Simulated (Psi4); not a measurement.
**BiH2I (SMILES [H][Bi]([H])[I]), step by step**

Wanted: a geometry optimisation (B97-3c/def2-mTZVP), then the harmonic vibrations of BiH2I. 

The calculation is run with Psi4 1.11.

## (1) The molecule

BiH2I: 4 atoms, total charge 0, spin state singlet. SMILES: `[H][Bi]([H])[I]`. Geometry: a GFN2-xTB relaxation, a rough one for these elements and not checked as a minimum. The run starts from this shape.

Bond lengths: Bi1–I4 2.765 Å, Bi1–H2 1.782 Å, Bi1–H3 1.783 Å. Angles: H2–Bi1–I4 90.6°, H3–Bi1–I4 90.6°, H2–Bi1–H3 88.3°.

## (2) A geometry optimisation at B97-3c/def2-mTZVP (density fitting, core potential) (run 1)

Contents of calc.in:

```
memory 1600 MB

molecule molecule1 {
  0 1
  Bi
  H 1 r2
  H 1 r3 2 a3
  I 1 r4 2 a4 3 d4

  r2 = 1.78217
  r3 = 1.782783
  a3 = 88.28438
  r4 = 2.764904
  a4 = 90.57923
  d4 = 90.61357
  symmetry c1
}

set geom_maxiter 60

energy_value, wavefunction = opt('b97-3c', return_wfn=True)
```

Command:

```
$ psi4 calc.in calc.out -n 1
```

calc.out:

```text
Psi4 1.11 release

gradient() will perform analytic gradient computation.

   => Loading Basis Set <=

    Name: DEF2-MTZVP
    Role: ORBITAL
    Keyword: BASIS

    !!!  WARNING: ECP capability is in beta. Please check occupations closely.  !!!

   => B973C: Empirical Dispersion <=

        s6 =       1.000000
        s8 =       1.500000
        a1 =       0.370000
        a2 =       4.100000
        s9 =       1.000000

         ---------------------------------------------------------
                                   SCF
                              RKS Reference
                        1 Threads,   1525 MiB Core
         ---------------------------------------------------------

  ==> Geometry <==

    Molecular point group: c1
    Full point group: C1

    Geometry (in Angstrom), charge = 0, multiplicity = 1:

[... 142 lines left out ...]
   @DF-RKS iter   3:  -514.03342603187775   -3.90301e+00   7.75923e-03 DIIS/ADIIS
[... 51 lines left out ...]
    DFT Exchange-Correlation Energy =     -40.9872441348736700
[... 302 lines left out ...]
   @DF-RKS iter   3:  -514.33385792913714   -8.32241e-04   6.39010e-05 DIIS
[... 45 lines left out ...]
 Dipole X            :        -35.1896875           33.9695048           -1.2201828
[... 213 lines left out ...]
   @DF-RKS iter   8:  -514.33418916802611   -2.84217e-11   9.32251e-09 DIIS
[... 137 lines left out ...]
	  Convergence Criteria     1.00e-06 *    3.00e-04 *             o    1.20e-03 *             o
[... 135 lines left out ...]
    DFT Exchange-Correlation Energy =     -40.9653436121141894
[... 227 lines left out ...]
   @DF-RKS iter   4:  -514.33430254807786   -4.02584e-07   3.12434e-06 DIIS
[... 86 lines left out ...]
    Weights Tolerance      =       1.00E-15
[... 175 lines left out ...]
    Nuclear Repulsion Energy =            128.4871327300018891
[... 200 lines left out ...]
   @DF-RKS iter   2:  -514.33431811867661    1.52569e-08   2.74893e-06 DIIS
[... 106 lines left out ...]
    Weights Tolerance      =       1.00E-15
[... 45 lines left out ...]
	                                 ==> Convergence Check <==

	Measures of convergence in internal coordinates in au.

	Criteria marked as inactive (o), active & met (*), and active & unmet ( ).

	----------------------------------------------------------------------------------------------
	   Step    Total Energy     Delta E     Max Force     RMS Force      Max Disp      RMS Disp
	----------------------------------------------------------------------------------------------
	  Convergence Criteria     1.00e-06 *    3.00e-04 *             o    1.20e-03 *             o
	----------------------------------------------------------------------------------------------
	     7    -514.33431816   -1.10e-06      2.26e-05 *    9.00e-06 o    1.90e-04 *    1.30e-04 o  ~
	----------------------------------------------------------------------------------------------

Next Geometry in Ang
	Fragment 1 (Ang)

	   Bi  -1.0625565605   0.0620993393   0.0629847147
	    H  -1.0627620703   0.0622753116   1.8644364167
	    H  -1.0627360553   1.8633417936   0.0906056974
	    I   1.7669140414  -0.1176856792  -0.1193816901

    Final optimized geometry and variables:
    Molecular point group: c1
    Full point group: C1

    Geometry (in Angstrom), charge = 0, multiplicity = 1:

    BI
    H             1          r2
    H             1          r3      2          a3
    I             1          r4      2          a4      3          d4

    a3        =   89.1267425930
    a4        =   93.6793432078
    d4        =   93.6351966777
    r2        =    1.8014387327
    r3        =    1.8014424048
    r4        =    2.8409946477

    Psi4 run time: 0:00:24.83

[set-up sections that repeat, and orbital energies of the middle runs, are left out above]
```

On the terminal:

```text
Optimizer: Optimization complete!
```

Wall time 26 s (1 thread of Intel Xeon 6975P-C (Granite Rapids), shared host); peak memory 0.45 GiB.

Step by step:

```csv
step,energy from the first frame kept (eV),largest force (eV/Å)
0,0.0000,0.7303
1,-0.0320,0.4481
2,-0.0406,0.1717
3,-0.0422,0.0930
4,-0.0437,0.0239
5,-0.0441,0.0106
6,-0.0441,0.0113
```

After the run. Bond lengths: Bi1–I4 2.841 Å, Bi1–H2 1.801 Å, Bi1–H3 1.801 Å. Angles: H2–Bi1–I4 93.7°, H3–Bi1–I4 93.7°, H2–Bi1–H3 89.1°.

## (3) Vibrational wavenumbers at B97-3c/def2-mTZVP (density fitting, core potential) (run 2)

Contents of job.dat:

```
memory 1600 mb

molecule {
  0 1
  Bi
  H 1 r2
  H 1 r3 2 a3
  I 1 r4 2 a4 3 d4

  r2 = 1.801439
  r3 = 1.801443
  a3 = 89.12674
  r4 = 2.840994
  a4 = 93.67935
  d4 = 93.6352
}

set {
  t 400.0
  rotational_symmetry_number 1
}

frequencies('b97-3c')
```

Command:

```
$ psi4 -i job.dat -o job.out -n 1
```

job.out:

```text
Psi4 1.11 release

         ----------------------------------------------------------
                                   FINDIF
         ----------------------------------------------------------

  Using finite-differences of gradients to determine vibrational frequencies and
  normal modes. Resulting frequencies are only valid at stationary points.
    Generating geometries for use with 3-point formula.
    Displacement size will be 5.00e-03.
    Number of atoms is 4.
    Number of irreps is 1.
    Number of SALCs is 9.
    Translations projected? 1. Rotations projected? 0.
    Index of SALCs per irrep:
      1 :  0  1  2  3  4  5  6  7  8
    Number of SALCs per irrep:
      Irrep 1: 9
    Number of geometries (including reference) is 19.
    Number of displacements per irrep:
      Irrep 1: 18
 19 displacements needed ...

  //>>>>>>>>>>>>>>>>>>>>>>>>>>>>>>>>>>>//
  //    FiniteDifference Computations  //
  //<<<<<<<<<<<<<<<<<<<<<<<<<<<<<<<<<<<//

    -----------------------------------------------------------------------
                               Psi4 1.11 release

    h
    h
    h

    -----------------------------------------------------------------------

    Memory:     1.5 GiB
    Threads:    1
                ecpint, einsums, f̶o̶r̶t̶e̶, gauxc, gcp, g̶d̶m̶a̶, geometric, g̶p̶u̶_̶d̶f̶c̶c̶,
                i̶n̶t̶e̶g̶r̶a̶t̶o̶r̶x̶x̶, i̶p̶i̶, libefp, m̶d̶i̶, m̶p̶2̶d̶, m̶r̶c̶c̶, ooo,
[... 179 lines left out ...]
   @DF-RKS iter   5:  -514.32492796449401   -5.51364e-02   1.27260e-03 DIIS/ADIIS
[... 299 lines left out ...]
 Dipole Z            :         -0.9483538            0.7972016           -0.1511521
[... 362 lines left out ...]
    Nuclear Repulsion Energy =            128.4701897434842692
[... 362 lines left out ...]
   @DF-RKS iter   9:  -514.33431654588128   -3.52659e-06   1.41736e-05 DIIS
[... 376 lines left out ...]
   @DF-RKS iter SAD:  -510.71162218559988   -5.10712e+02   0.00000e+00
[... 228 lines left out ...]
    Empirical Dispersion Energy =          -0.0171384418149204
[... 346 lines left out ...]
   @DF-RKS iter  14:  -514.33431803349515   -4.54747e-13   6.79102e-09 DIIS
[... 376 lines left out ...]
   @DF-RKS iter   5:  -514.32482369093850   -5.27267e-02   1.27965e-03 DIIS/ADIIS
[... 242 lines left out ...]
 Dipole Z            :         -0.9484579            0.7972016           -0.1512562
[... 346 lines left out ...]
    One-Electron Energy =               -1148.9354567875925568
[... 362 lines left out ...]
   @DF-RKS iter  10:  -514.33431797559820   -1.27037e-06   1.61791e-06 DIIS
[... 383 lines left out ...]
    Translational S                         44.807 [cal/(mol K)]      187.474 [J/(mol K)]       0.07140498 [mEh/K] (mol. weight = 337.9005 [u], P = 101325.00 [Pa])
[... 40 lines left out ...]
  Enthalpy, H_trans = E_trans + k_B * T = E_trans + P * V
    Electronic contrib to H beyond E_e       0.000 [kcal/mol]        0.000 [kJ/mol]       0.00000000 [Eh]
    Translational contrib to H               1.987 [kcal/mol]        8.314 [kJ/mol]       0.00316681 [Eh]
    Rotational contrib to H                  1.192 [kcal/mol]        4.989 [kJ/mol]       0.00190009 [Eh]
    Vibrational contrib to H                 9.057 [kcal/mol]       37.896 [kJ/mol]       0.01443392 [Eh]
  Correction H                              12.237 [kcal/mol]       51.199 [kJ/mol]       0.01950082 [Eh]
  Total H, Enthalpy at  400.00 [K]                                                     -514.31481734 [Eh]
  *** Absolute enthalpy, not an enthalpy of formation ***

  Gibbs free energy, G = H - T * S
    Electronic contrib to G beyond E_e       0.000 [kcal/mol]        0.000 [kJ/mol]       0.00000000 [Eh]
    Translational contrib to G             -15.936 [kcal/mol]      -66.675 [kJ/mol]      -0.02539518 [Eh]
    Rotational contrib to G                 -9.680 [kcal/mol]      -40.501 [kJ/mol]      -0.01542585 [Eh]
    Vibrational contrib to G                 6.745 [kcal/mol]       28.222 [kJ/mol]       0.01074913 [Eh]
  Correction G                             -18.870 [kcal/mol]      -78.954 [kJ/mol]      -0.03007190 [Eh]
  Total G, Gibbs energy at  400.00 [K]                                                 -514.36439005 [Eh]
  *** Absolute Gibbs energy, not a free energy of formation ***

    Psi4 run time: 0:01:17.69

[set-up sections that repeat, and orbital energies of the middle runs, are left out above]
```

On the terminal:

```text
Warning: used thermodynamics relations inappropriate for low-frequency modes: ['159.6275' '495.0603' '517.1037']
```

It took 79 s on 1 thread of Intel Xeon 6975P-C (Granite Rapids), shared host; peak memory 0.43 GiB.

## (4) Summary of results

| quantity | value |
| --- | --- |
| run 1, B97-3c/def2-mTZVP: total energy at the end | -514.33432 Eh |
| run 1, B97-3c/def2-mTZVP: dipole moment | 2.93 D |
| run 1, B97-3c/def2-mTZVP: HOMO energy | -6.03 eV |
| run 1, B97-3c/def2-mTZVP: LUMO energy | -3.01 eV |
| run 1, B97-3c/def2-mTZVP: HOMO–LUMO gap | 3.02 eV |
| run 2, B97-3c/def2-mTZVP: lowest harmonic wavenumber | 160 cm⁻¹ |
| run 2, B97-3c/def2-mTZVP: highest harmonic wavenumber | 1745 cm⁻¹ |
| run 2, B97-3c/def2-mTZVP: zero-point energy | 32.4 kJ/mol |
| run 2, B97-3c/def2-mTZVP: ideal-gas entropy at 400 K (symmetry number 1 as used) | 77.8 cal/(mol K) |

In words: The optimisation (run 1, B97-3c/def2-mTZVP) took 7 steps and changed the energy by -0.044 eV. All 6 modes are real, so the shape is a minimum at this level.
